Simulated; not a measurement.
**Pt3C: one candidate structure**

Aim: relax Pt3C from this start, Cu3Au (L1_2) type (Pm-3m, No. 221), and see where it ends.

Program: an electronic-structure code. Level of theory: DFT PBE, scalar-relativistic, plane waves, PAW. These are calculated values, not measurements.

**1. Starting point**

It takes space group Pm-3m (No. 221, cubic). Conventional cell: a = 3.732 Å, b = 3.732 Å, c = 3.732 Å, α = 90.00°, β = 90.00°, γ = 90.00°. Pt (site symmetry 4/mmm) is surrounded by 8 Pt at 2.64 Å and 4 C at 2.64 Å. C (site symmetry m-3m) is surrounded by 12 Pt at 2.64 Å.

As a file:

```
Pt C
1.0
     3.73233    0.00000    0.00000
     0.00000    3.73233    0.00000
     0.00000    0.00000    3.73233
Pt C
3 1
Direct
  0.00000 0.50000 0.50000
  0.50000 0.00000 0.50000
  0.50000 0.50000 0.00000
  0.00000 0.00000 0.00000
```

This is candidate A: Cu3Au (L1_2) type (Pm-3m, No. 221).

**2. A first look at the start (candidate A)**

Input file input.yaml:

```yaml
crystal:
  lattice:
    - [3.7323347581, 0.0, 0.0]
    - [0.0, 3.7323347581, 0.0]
    - [0.0, 0.0, 3.7323347581]
  atoms:
    - { symbol: Pt, position: [0.0, 0.5, 0.5] }
    - { symbol: Pt, position: [0.5, 0.0, 0.5] }
    - { symbol: Pt, position: [0.5, 0.5, 0.0] }
    - { symbol: C, position: [0.0, 0.0, 0.0] }
basis:
  ecutwfc: 420
kpoints:
  mp_grid: { grid: [6, 6, 6] }
hamiltonian:
  xc: pbe
scf:
  occupations: { method: gaussian, width: 0.1 }
  lower_state_search: "off"
output:
  forces: true
  stress: true
  eigenvalues: true
```

Started as:

```bash
dft run input.yaml --threads 1 --pin off --max-ram 2560MiB --backend cpu --events-out ev --progress --plain --runs-dir out
```

What it wrote, cut to the lines that bear on the results:

```text
[...]
SCF converged after 6 iterations
Free energy (F): -37814.199810 eV
[...]
E sigma→0 (E₀):  -37814.182106 eV
Entropy (-TS):   -0.035408 eV (-8.852 meV/atom)
Fermi energy:    22.401182 eV
[...]
--- Forces (eV/Å), atoms counted from 1 ---
  atom   1  Pt     0.00000000     0.00000000     0.00000000
  atom   2  Pt     0.00000000    -0.00000000     0.00000000
  atom   3  Pt     0.00000000    -0.00000000    -0.00000000
  atom   4  C     -0.00000000    -0.00000000     0.00000000
[...]
--- Stress (GPa, compression-positive) ---
       26.527893       0.000000       0.000000
       -0.000000      26.527893       0.000000
        0.000000       0.000000      26.527893
  P = ⅓ Tr σ = 26.5279 GPa (265.279 kbar)
--- Band table (eV; the first three rows and the last of 20) ---
[...]
```

It took 0.97 s on 1 thread of Intel Xeon 6975P-C (Granite Rapids), shared host; peak memory 0.36 GiB.

From the probe: pressure 26.5 GPa, largest force 0.00 eV/Å, gap on this mesh none (metal). With stress or forces this large, a rough relaxation on a coarse mesh goes ahead of the careful one.

**3. Rough relaxation on the coarse mesh (candidate A)**

Edit input.yaml of step 2 so:

```diff
@@ -23 +23,6 @@
   eigenvalues: true
+relax:
+  adjacent_minimum: "off"
+  f_tol: 0.04
+  max_steps: 70
+  cell: { stress_tol: 0.4 }
```

Started as:

```bash
dft run input.yaml --threads 1 --pin off --max-ram 2560MiB --backend cpu --events-out ev --progress --plain --runs-dir out
```

What it wrote:

```text
Warning: RAYON_NUM_THREADS=1 ignored (pool sized by the plan → 1); use --threads N
Engine: dft, x86_64-unknown-linux-gnu
Pseudopotentials: kind: paw
Pseudopotential: Pt, paw, valence charge 18, recommended cutoff 420 eV (normal), Pt.paw
Pseudopotential: C, paw, valence charge 4, recommended cutoff 420 eV (normal), C.paw
Functional definition: PBE
  parameter kappa = 0.804
  parameter beta = 0.06672455060314922
  exchange = pbe_x(kappa = kappa, mu = beta*pi^2/3)
  correlation = pbe_c(beta = beta)
Crystal: 4 atoms, lattice volume = 51.993 Å³
Basis set: ecut = 420 eV, 1021 PW (Γ), exchange–correlation on 50×50×50 points (8 copies of the dense FFT grid, shifted against one another)
Bands: 35, of which v1, the nominal top of the filled ones, is band 29 counted from 1 (28 counted from 0)
Symmetry: 48 space group operations
Space group: Pm-3m (ITA 221), of the structure as read, at distance tolerance 3.7e-5 Å
k-points: 20 of 216
Non-local potential: Pt, projectors of the file, l = 0: 3, l = 1: 2, l = 2: 2, l = 3: 1
Non-local potential: C, projectors of the file, l = 0: 2, l = 1: 2, l = 2: 1
PAW form: soft (Blöchl's): semilocal exchange-correlation on the pseudo side does not see the compensation charge
PAW one-centre angular grid: Pt, 590 points (default); XC on 64 Gauss nodes
PAW one-centre angular grid: C, 110 points (default); XC on 64 Gauss nodes
Initial density: superposition of atomic densities (neutral atoms: chi_scale 0, normalization atom), corrected by the library's trained network
Initial wavefunctions: pseudopotential atomic-orbital guess
Functional: x = pbe(κ = 0.804, μ = 0.2195149727645171), c = pbe(β = 0.06672455060314922)
SCF iter   1: F=—  HF=-37814.211048 eV  |F-HF|=—  |Δ(HF+E_count)|=         —  Δρ=1.11e-2  dr2=9.95e-2  ethr=1.77e-3  ⟨swp⟩=6.0  Hψ=2586  notcnv=0
preconditioner: auto → Kerker (q_TF=auto, 2.778 Å⁻¹)  [metal: Δε(μ)=0.060 eV  Ē_g=7.734 eV  σ=0.100 eV  W_gap=0.31  n_scr=18 (ndim 8)  ℏωp=30.0 eV  f_vac=0.000  D(μ)=6.28/eV (n_scr^D=80)]
SCF iter   2: F=—  HF=-37814.204372 eV  |F-HF|=—  |Δ(HF+E_count)|=   6.68e-3  Δρ=5.75e-3  dr2=3.28e-2  ethr=1.71e-4  ⟨swp⟩=1.0  Hψ=860  notcnv=0
SCF iter   3: F=—  HF=-37814.199945 eV  |F-HF|=—  |Δ(HF+E_count)|=   4.43e-3  Δρ=1.00e-3  dr2=5.11e-4  ethr=5.66e-5  ⟨swp⟩=1.3  Hψ=702  notcnv=0
SCF iter   4: F=—  HF=-37814.199782 eV  |F-HF|=—  |Δ(HF+E_count)|=   1.62e-4  Δρ=2.17e-4  dr2=4.48e-5  ethr=8.81e-7  ⟨swp⟩=2.1  Hψ=984  notcnv=0
SCF iter   5: F=—  HF=-37814.199810 eV  |F-HF|=—  |Δ(HF+E_count)|=   2.76e-5  Δρ=5.53e-5  dr2=1.97e-6  ethr=7.73e-8  ⟨swp⟩=2.0  Hψ=987  notcnv=0
SCF iter   6: F=-37814.199810 eV  HF=-37814.199810 eV  |F-HF|=5.11e-9  |Δ(HF+E_count)|=   3.15e-8  Δρ=1.01e-5  dr2=3.84e-8  ethr=1.72e-10  ⟨swp⟩=5.5  Hψ=2903  notcnv=0
SCF 1 converged in 6 iterations: F = -37814.199810 eV  dr2 = 3.84e-8
relax step   1: F+E_penalty+E_count = -37814.19980970 eV  Δ(F+E_penalty+E_count) = +0.000e0 eV  max|allowed force component| = 3.104e-28 eV/Å  Δτ_max = 0.0000 Å  P = +26.528 GPa  Ω = 51.993 Å³  (6 SCF iters, dr2 threshold 1.00e-7 eV, accepted)
Crystal: 4 atoms, lattice volume = 59.973 Å³
Basis set: ecut = 420 eV, 1189 PW (Γ), exchange–correlation on 50×50×50 points (8 copies of the dense FFT grid, shifted against one another)
Initial density: handed on by an earlier stage of this run
Initial wavefunctions: those handed on with the density
iter 1 solved again at ethr=8.84e-4 eV; its pass at ethr=3.10e-3 eV (dr2=5.13e-1 eV) is discarded
SCF iter   1: F=—  HF=-37814.572667 eV  |F-HF|=—  |Δ(HF+E_count)|=         —  Δρ=2.17e-2  dr2=5.16e-1  ethr=8.84e-4  ⟨swp⟩=1.0  Hψ=3652  notcnv=0
preconditioner: auto → Kerker (q_TF=auto, 2.713 Å⁻¹)  [metal: Δε(μ)=0.069 eV  Ē_g=6.662 eV  σ=0.100 eV  W_gap=0.34  n_scr=18 (ndim 8)  ℏωp=28.0 eV  f_vac=0.000  D(μ)=3.94/eV (n_scr^D=32)]
SCF iter   2: F=—  HF=-37814.521533 eV  |F-HF|=—  |Δ(HF+E_count)|=   5.11e-2  Δρ=1.16e-2  dr2=1.53e-1  ethr=8.84e-4  ⟨swp⟩=1.6  Hψ=716  notcnv=0
SCF iter   3: F=—  HF=-37814.501767 eV  |F-HF|=—  |Δ(HF+E_count)|=   1.98e-2  Δρ=1.76e-3  dr2=1.03e-3  ethr=2.64e-4  ⟨swp⟩=1.9  Hψ=778  notcnv=0
SCF iter   4: F=—  HF=-37814.501675 eV  |F-HF|=—  |Δ(HF+E_count)|=   9.20e-5  Δρ=4.75e-4  dr2=3.09e-4  ethr=1.77e-6  ⟨swp⟩=2.0  Hψ=1053  notcnv=0
SCF iter   5: F=—  HF=-37814.501554 eV  |F-HF|=—  |Δ(HF+E_count)|=   1.22e-4  Δρ=9.80e-5  dr2=1.01e-5  ethr=5.33e-7  ⟨swp⟩=1.1  Hψ=704  notcnv=0
SCF iter   6: F=-37814.501553 eV  HF=-37814.501553 eV  |F-HF|=1.38e-7  |Δ(HF+E_count)|=   8.72e-7  Δρ=2.66e-5  dr2=3.06e-7  ethr=6.90e-10  ⟨swp⟩=3.4  Hψ=2557  notcnv=0
SCF 2 converged in 6 iterations: F = -37814.501553 eV  dr2 = 3.06e-7
relax step   2: F+E_penalty+E_count = -37814.50155259 eV  Δ(F+E_penalty+E_count) = -3.017e-1 eV  max|allowed force component| = 3.938e-29 eV/Å  Δτ_max = 0.0000 Å  P = -9.181 GPa  Ω = 59.973 Å³  energy of the carried Pulay correction = -6.915e-3 eV  (6 SCF iters, dr2 threshold 4.00e-7 eV, accepted)
Crystal: 4 atoms, lattice volume = 57.697 Å³
Basis set: ecut = 420 eV, 1141 PW (Γ), exchange–correlation on 50×50×50 points (8 copies of the dense FFT grid, shifted against one another)
iter 1 solved again at ethr=6.15e-5 eV; its pass at ethr=3.10e-3 eV (dr2=3.57e-2 eV) is discarded
SCF iter   1: F=—  HF=-37814.588289 eV  |F-HF|=—  |Δ(HF+E_count)|=         —  Δρ=6.05e-3  dr2=3.60e-2  ethr=6.15e-5  ⟨swp⟩=1.0  Hψ=3061  notcnv=0
preconditioner: auto → Kerker (q_TF=auto, 2.731 Å⁻¹)  [metal: Δε(μ)=0.032 eV  Ē_g=6.821 eV  σ=0.100 eV  W_gap=0.18  n_scr=18 (ndim 8)  ℏωp=28.5 eV  f_vac=0.000  D(μ)=7.60/eV (n_scr^D=122)]
SCF iter   2: F=—  HF=-37814.585121 eV  |F-HF|=—  |Δ(HF+E_count)|=   3.17e-3  Δρ=3.17e-3  dr2=1.06e-2  ethr=6.15e-5  ⟨swp⟩=1.0  Hψ=700  notcnv=0
SCF iter   3: F=—  HF=-37814.583823 eV  |F-HF|=—  |Δ(HF+E_count)|=   1.30e-3  Δρ=3.51e-4  dr2=6.47e-5  ethr=1.83e-5  ⟨swp⟩=1.1  Hψ=715  notcnv=0
SCF iter   4: F=—  HF=-37814.583786 eV  |F-HF|=—  |Δ(HF+E_count)|=   3.67e-5  Δρ=6.67e-5  dr2=2.20e-6  ethr=1.12e-7  ⟨swp⟩=2.4  Hψ=1099  notcnv=0
iter 5 did not close the SCF: its close was put off for the readings that it lacked (scf_convergence_deferred on its scf_iter line)
SCF iter   5: F=-37814.583786 eV  HF=-37814.583786 eV  |F-HF|=1.34e-8  |Δ(HF+E_count)|=   2.18e-7  Δρ=1.12e-5  dr2=7.02e-8  ethr=3.79e-9  ⟨swp⟩=2.5  Hψ=1007  notcnv=0
SCF iter   6: F=-37814.583786 eV  HF=-37814.583786 eV  |F-HF|=1.12e-9  |Δ(HF+E_count)|=   3.80e-9  Δρ=3.38e-6  dr2=6.45e-9  ethr=1.21e-10  ⟨swp⟩=1.4  Hψ=2170  notcnv=0
SCF 3 converged in 6 iterations: F = -37814.583786 eV  dr2 = 6.45e-9
relax step   3: F+E_penalty+E_count = -37814.58378567 eV  Δ(F+E_penalty+E_count) = -8.223e-2 eV  max|allowed force component| = 1.400e-29 eV/Å  Δτ_max = 0.0000 Å  P = -1.840 GPa  Ω = 57.697 Å³  energy of the carried Pulay correction = -5.044e-3 eV  (6 SCF iters, dr2 threshold 4.00e-7 eV, accepted)
Crystal: 4 atoms, lattice volume = 57.153 Å³
iter 1 solved again at ethr=3.74e-6 eV; its pass at ethr=3.10e-3 eV (dr2=2.17e-3 eV) is discarded
SCF iter   1: F=—  HF=-37814.587376 eV  |F-HF|=—  |Δ(HF+E_count)|=         —  Δρ=1.50e-3  dr2=2.22e-3  ethr=3.74e-6  ⟨swp⟩=2.7  Hψ=3019  notcnv=0
preconditioner: auto → Kerker (q_TF=auto, 2.735 Å⁻¹)  [metal: Δε(μ)=0.032 eV  Ē_g=6.910 eV  σ=0.100 eV  W_gap=0.18  n_scr=18 (ndim 8)  ℏωp=28.6 eV  f_vac=0.000  D(μ)=7.34/eV (n_scr^D=92)]
SCF iter   2: F=—  HF=-37814.587180 eV  |F-HF|=—  |Δ(HF+E_count)|=   1.96e-4  Δρ=7.88e-4  dr2=6.56e-4  ethr=3.74e-6  ⟨swp⟩=1.0  Hψ=700  notcnv=0
SCF iter   3: F=—  HF=-37814.587093 eV  |F-HF|=—  |Δ(HF+E_count)|=   8.72e-5  Δρ=8.59e-5  dr2=4.35e-6  ethr=1.13e-6  ⟨swp⟩=1.1  Hψ=715  notcnv=0
SCF iter   4: F=—  HF=-37814.587079 eV  |F-HF|=—  |Δ(HF+E_count)|=   1.38e-5  Δρ=1.78e-5  dr2=1.68e-7  ethr=7.51e-9  ⟨swp⟩=2.1  Hψ=952  notcnv=0
iter 5 did not close the SCF: its close was put off for the readings that it lacked (scf_convergence_deferred on its scf_iter line)
SCF iter   5: F=-37814.587079 eV  HF=-37814.587079 eV  |F-HF|=4.66e-10  |Δ(HF+E_count)|=   2.06e-8  Δρ=3.29e-6  dr2=4.73e-9  ethr=2.89e-10  ⟨swp⟩=2.5  Hψ=1035  notcnv=0
SCF iter   6: F=-37814.587079 eV  HF=-37814.587079 eV  |F-HF|=8.73e-11  |Δ(HF+E_count)|=  4.44e-10  Δρ=8.82e-7  dr2=4.35e-10  ethr=8.16e-12  ⟨swp⟩=1.0  Hψ=1975  notcnv=0
SCF 4 converged in 6 iterations: F = -37814.587079 eV  dr2 = 4.35e-10
relax step   4: F+E_penalty+E_count = -37814.58707882 eV  Δ(F+E_penalty+E_count) = -3.293e-3 eV  max|allowed force component| = 1.022e-29 eV/Å  Δτ_max = 0.0000 Å  P = +0.189 GPa  Ω = 57.153 Å³  energy of the carried Pulay correction = -4.586e-3 eV  (6 SCF iters, dr2 threshold 4.00e-7 eV, accepted)
Basis set: ecut = 420 eV, 1141 PW (Γ), exchange–correlation on 54×54×54 points (8 copies of the dense FFT grid, shifted against one another)
Initial wavefunctions: pseudopotential atomic-orbital guess (no wavefunctions were taken with the density)
iter 1 solved again at ethr=7.86e-8 eV; its pass at ethr=3.10e-3 eV (dr2=4.56e-5 eV) is discarded
SCF iter   1: F=—  HF=-37814.592017 eV  |F-HF|=—  |Δ(HF+E_count)|=         —  Δρ=3.28e-4  dr2=1.89e-5  ethr=7.86e-8  ⟨swp⟩=3.0  Hψ=4139  notcnv=0
preconditioner: auto → Kerker (q_TF=auto, 2.735 Å⁻¹)  [metal: Δε(μ)=0.032 eV  Ē_g=6.915 eV  σ=0.100 eV  W_gap=0.17  n_scr=18 (ndim 8)  ℏωp=28.6 eV  f_vac=0.000  D(μ)=7.23/eV (n_scr^D=92)]
SCF iter   2: F=—  HF=-37814.592075 eV  |F-HF|=—  |Δ(HF+E_count)|=   5.81e-5  Δρ=1.73e-4  dr2=4.60e-6  ethr=3.26e-8  ⟨swp⟩=1.1  Hψ=703  notcnv=0
SCF iter   3: F=—  HF=-37814.592081 eV  |F-HF|=—  |Δ(HF+E_count)|=   5.98e-6  Δρ=1.11e-5  dr2=1.44e-8  ethr=7.93e-9  ⟨swp⟩=2.0  Hψ=1008  notcnv=0
iter 4 did not close the SCF: its close was put off for the readings that it lacked (scf_convergence_deferred on its scf_iter line)
SCF iter   4: F=-37814.592081 eV  HF=-37814.592081 eV  |F-HF|=3.64e-11  |Δ(HF+E_count)|=   3.50e-8  Δρ=1.72e-6  dr2=7.60e-10  ethr=2.48e-11  ⟨swp⟩=2.0  Hψ=1278  notcnv=0
iter 5 did not close the SCF: its close was put off for the readings that it lacked (scf_convergence_deferred on its scf_iter line)
SCF iter   5: F=-37814.592081 eV  HF=-37814.592081 eV  |F-HF|=6.55e-11  |Δ(HF+E_count)|=  1.24e-10  Δρ=3.31e-7  dr2=8.57e-11  ethr=1.31e-12  ⟨swp⟩=2.0  Hψ=1199  notcnv=0
SCF iter   6: F=-37814.592081 eV  HF=-37814.592081 eV  |F-HF|=7.28e-12  |Δ(HF+E_count)|=  7.28e-12  Δρ=8.54e-8  dr2=3.00e-12  ethr=1.00e-12  ⟨swp⟩=2.0  Hψ=1696  notcnv=0
SCF 5 converged in 6 iterations: F = -37814.592081 eV  dr2 = 3.00e-12
relax step   5: F+E_penalty+E_count = -37814.59208079 eV  Δ(F+E_penalty+E_count) = -5.002e-3 eV  max|allowed force component| = 1.213e-29 eV/Å  Δτ_max = 0.0000 Å  P = +0.228 GPa  Ω = 57.153 Å³  stress off target by 2.28e-1 GPa  SCF on the basis re-selected at this cell (its energy is not comparable with the rows above)  (6 SCF iters)
basis re-selected at this cell: Δ(F+E_penalty+E_count) = -5.002e-3 eV, ΔP = +0.040 GPa vs the last step (what re-selecting the basis moved, of the pressure what is left beyond the Pulay correction that the steps carried, after the strain that the cell walked since its last selection, with what the two solves' SCF thresholds leave and, on support functions, any second-order correction that the steps lacked; it is no measure of the basis error at this ecutwfc). The dense FFT grid was sized anew with the basis: this SCF ran on 27×27×27 points, the steps before it on 25×25×25, so part of this shift can come from that change (see relax.cell in the input reference). This SCF's stress stands 2.28e-1 GPa from its target on what of the cell is left free (relax.cell.stress_tol is 4.00e-1 GPa) and its largest allowed force component is 1.21e-29 eV/Å (relax.f_tol is 4.00e-2 eV/Å): within both
SCF converged after 6 iterations
Free energy (F): -37814.592081 eV
Harris-Foulkes:  -37814.592081 eV  (|F-HF|=7.28e-12)
Internal energy: -37814.555967 eV  (E = F + TS)
E sigma→0 (E₀):  -37814.574024 eV
Entropy (-TS):   -0.036114 eV (-9.028 meV/atom)
Fermi energy:    19.702840 eV
--- Per-component energies (eV) ---
  E_band       = -539.078746
  E_kinetic    = 1985.774737
  E_local      = -5306.879807  (includes V_loc(G=0)·N_el)
  E_nonlocal   = 629.348067
  E_hartree    = 1992.897865
  E_xc         = -829.479853
  E_vxc        = -962.797492  (∫ρ·V_xc dr)
  E_paw        = -28459.530803  (= ΣΔE_a)
  E_vpaw       = -870.320485  (= ΣTr[D̂ρ^β])
  E_aug_tail   = 0.000552  (compensation charges beyond the density's cutoff)
  E_ewald      = -7826.686725
  E_smearing   = -0.036114  (= −TS)
  E_closure    = -0.000000  (closes the sum)
  Σ components = -37814.592081   (vs F -37814.592081, Δ=0.00e0)
--- Forces (eV/Å), atoms counted from 1 ---
  atom   1  Pt     0.00000000     0.00000000     0.00000000
  atom   2  Pt    -0.00000000     0.00000000     0.00000000
  atom   3  Pt     0.00000000     0.00000000    -0.00000000
  atom   4  C     -0.00000000     0.00000000    -0.00000000
  max |Σ_I F_I| component: 2.19e-29 eV/Å
--- Stress (GPa, compression-positive) ---
        0.228116       0.000000      -0.000000
        0.000000       0.228116      -0.000000
       -0.000000      -0.000000       0.228116
  P = ⅓ Tr σ = 0.2281 GPa (2.281 kbar)
--- Band table (eV; the first three rows and the last of 20) ---
  k-point 0: bands = ["-78.9526", "-78.9093", "-78.9093", "-33.3847", "-33.3847", "-33.3847", "-33.0867", "-33.0867", "-33.0867", "-32.9896", "-32.9896", "-32.9896", "7.3455", "11.3991", "13.6229", "13.6229", "13.6229", "14.0046", "14.0046", "17.4485", "17.4485", "17.4485", "17.4898", "17.4898", "17.4898", "17.5790", "18.7500", "18.7500", "19.8598", "20.3131", "20.3131", "20.3131", "25.5594", "25.5594", "25.5594"]
  k-point 1: bands = ["-78.9500", "-78.9118", "-78.9093", "-33.3713", "-33.3713", "-33.3611", "-33.0909", "-33.0909", "-33.0877", "-33.0163", "-32.9993", "-32.9993", "7.5926", "11.6213", "13.7062", "13.7801", "13.7818", "13.7818", "14.3075", "16.2711", "16.5200", "16.5200", "17.2987", "18.3498", "18.4583", "18.4583", "18.7546", "19.0457", "19.5312", "19.8414", "19.8414", "20.3140", "23.7730", "26.1206", "26.1206"]
  k-point 2: bands = ["-78.9434", "-78.9184", "-78.9093", "-33.3404", "-33.3404", "-33.2976", "-33.1047", "-33.1047", "-33.0896", "-33.0859", "-33.0172", "-33.0172", "8.2142", "11.8754", "13.2480", "13.8938", "14.1487", "14.1487", "15.1068", "16.0052", "16.0052", "16.1393", "16.9817", "17.5355", "17.9663", "17.9663", "18.4883", "18.9331", "19.1571", "20.2761", "20.2761", "20.3156", "22.8117", "26.6491", "26.6491"]
  k-point 19: bands = ["-78.9236", "-78.9236", "-78.9236", "-33.5633", "-33.2815", "-33.2815", "-33.2815", "-33.0697", "-33.0697", "-32.9544", "-32.9544", "-32.9544", "8.6833", "12.9552", "12.9552", "12.9552", "15.6813", "15.6813", "15.6813", "16.1941", "16.1941", "16.1941", "17.2466", "17.2466", "17.2466", "17.2772", "18.1529", "18.1529", "19.1711", "19.8514", "19.8514", "19.8514", "24.7716", "24.7716", "24.7716"]
--- Relaxed structure (4 steps of the walk, 4 accepted, 1 SCFs on fresh bases) ---
  F+E_penalty+E_count = -37814.59208079 eV   max|allowed force component| = 1.213e-29 eV/Å   (the final SCF, on the basis selected at the relaxed cell)
  cell:  # Å, volume = 57.1532 Å³
    - [3.8519453386347084, 4.6543306989358205e-34, 1.4123486258839729e-33]
    - [4.6543306989358205e-34, 3.8519453386347084, -2.5679065925163143e-34]
    - [1.5086451231033344e-33, -2.5679065925163143e-34, 3.8519453386347084]
  atoms:
    - { symbol: Pt, position: [-1.8576436062564655e-33, 0.5, 0.5] }
    - { symbol: Pt, position: [0.5, 8.256193805585254e-34, 0.5] }
    - { symbol: Pt, position: [0.5, 0.5, -2.7520646018619466e-34] }
    - { symbol: C, position: [6.192145354185138e-34, 6.8801615046542526e-34, -2.7520646018616977e-34] }
```

Run time: 5.6 s. Hardware: 1 thread of Intel Xeon 6975P-C (Granite Rapids), shared host; peak memory 0.38 GiB.

Relaxation path:

| step | energy from step 1 (eV/cell) | largest force component (eV/Å) | pressure (GPa) | volume (Å³) |
| --- | --- | --- | --- | --- |
| 1 | 0.0000 | 0.0000 | 26.53 | 51.99 |
| 2 | -0.3017 | 0.0000 | -9.18 | 59.97 |
| 3 | -0.3840 | 0.0000 | -1.84 | 57.70 |
| 4 | -0.3873 | 0.0000 | 0.19 | 57.15 |
| 5 | -0.3923 | 0.0000 | 0.23 | 57.15 |

Step 1 is the start. Step 5 repeats the geometry before it on a plane-wave basis chosen anew for that cell, so its energy need not be comparable with the rows above.

|  | before | after | change |
| --- | --- | --- | --- |
| a (Å) | 3.732 | 3.852 | +3.2 % |
| b (Å) | 3.732 | 3.852 | +3.2 % |
| c (Å) | 3.732 | 3.852 | +3.2 % |
| volume (Å³/atom) | 13.00 | 14.29 | +9.9 % |
| shortest distance (Å) | 2.639 | 2.724 | +3.2 % |
| space group (0.01 Å) | Pm-3m | Pm-3m | same |

Forces and stress were held to the start's 48 operations: a distortion of lower symmetry was not tested.

**4. Full relaxation (candidate A)**

Input file input.yaml:

```yaml
crystal:
  lattice:
    - [3.8519453386, 0.0, 0.0]
    - [0.0, 3.8519453386, 0.0]
    - [0.0, 0.0, 3.8519453386]
  atoms:
    - { symbol: Pt, position: [0.0, 0.5, 0.5] }
    - { symbol: Pt, position: [0.5, 0.0, 0.5] }
    - { symbol: Pt, position: [0.5, 0.5, 0.0] }
    - { symbol: C, position: [0.0, 0.0, 0.0] }
basis:
  ecutwfc: 420
kpoints:
  mp_grid: { grid: [12, 12, 12] }
hamiltonian:
  xc: pbe
scf:
  occupations: { method: gaussian, width: 0.1 }
output:
  forces: true
  stress: true
  eigenvalues: true
relax:
  adjacent_minimum: "off"
  f_tol: 0.01
  max_steps: 80
  cell: { stress_tol: 0.05 }
```

Started as:

```bash
dft run input.yaml --threads 1 --pin off --max-ram 2560MiB --backend cpu --events-out ev --progress --plain --runs-dir out
```

What it wrote, cut to the lines that bear on the results:

```text
Warning: RAYON_NUM_THREADS=1 ignored (pool sized by the plan → 1); use --threads N
[...]
[... 4 set-up lines as earlier in the session ...]
[...]
Crystal: 4 atoms, lattice volume = 57.153 Å³
[...]
  cell:  # Å, volume = 57.1354 Å³
    - [3.8515462677036165, 1.2839532962581572e-34, 0.0]
    - [1.2839532962581572e-34, 3.8515462677036165, 0.0]
    - [0.0, 0.0, 3.8515462677036165]
  atoms:
    - { symbol: Pt, position: [1.2694563267053892e-46, 0.5, 0.5] }
    - { symbol: Pt, position: [0.5, -7.579960717821467e-48, 0.5] }
    - { symbol: Pt, position: [0.5, 0.5, -5.684215787193171e-48] }
    - { symbol: C, position: [-2.1410546131760943e-46, 3.789477191462114e-48, 9.473692978655285e-48] }
```

Run time: 16 s. Hardware: 1 thread of Intel Xeon 6975P-C (Granite Rapids), shared host; peak memory 0.44 GiB.

Step by step:

```csv
step,E - E(step 1) (eV/cell),largest force component (eV/Å),pressure (GPa),volume (Å³)
1,0.0000,0.0000,-0.07,57.15
2,0.0000,0.0000,0.11,57.11
3,0.0000,0.0000,0.00,57.14
4,0.0000,0.0000,0.00,57.14
```

Step 1 is the start. Step 4 repeats the geometry before it on a plane-wave basis chosen anew for that cell, so its energy need not be comparable with the rows above. Step 2 was tried and not accepted.

|  | before | after | change |
| --- | --- | --- | --- |
| a (Å) | 3.852 | 3.852 | 0.0 % |
| b (Å) | 3.852 | 3.852 | 0.0 % |
| c (Å) | 3.852 | 3.852 | 0.0 % |
| volume (Å³/atom) | 14.29 | 14.28 | 0.0 % |
| shortest distance (Å) | 2.724 | 2.723 | 0.0 % |
| space group (0.01 Å) | Pm-3m | Pm-3m | same |

Forces and stress were held to the start's 48 operations: a distortion of lower symmetry was not tested.

(Part 1 of 2 ends here.)
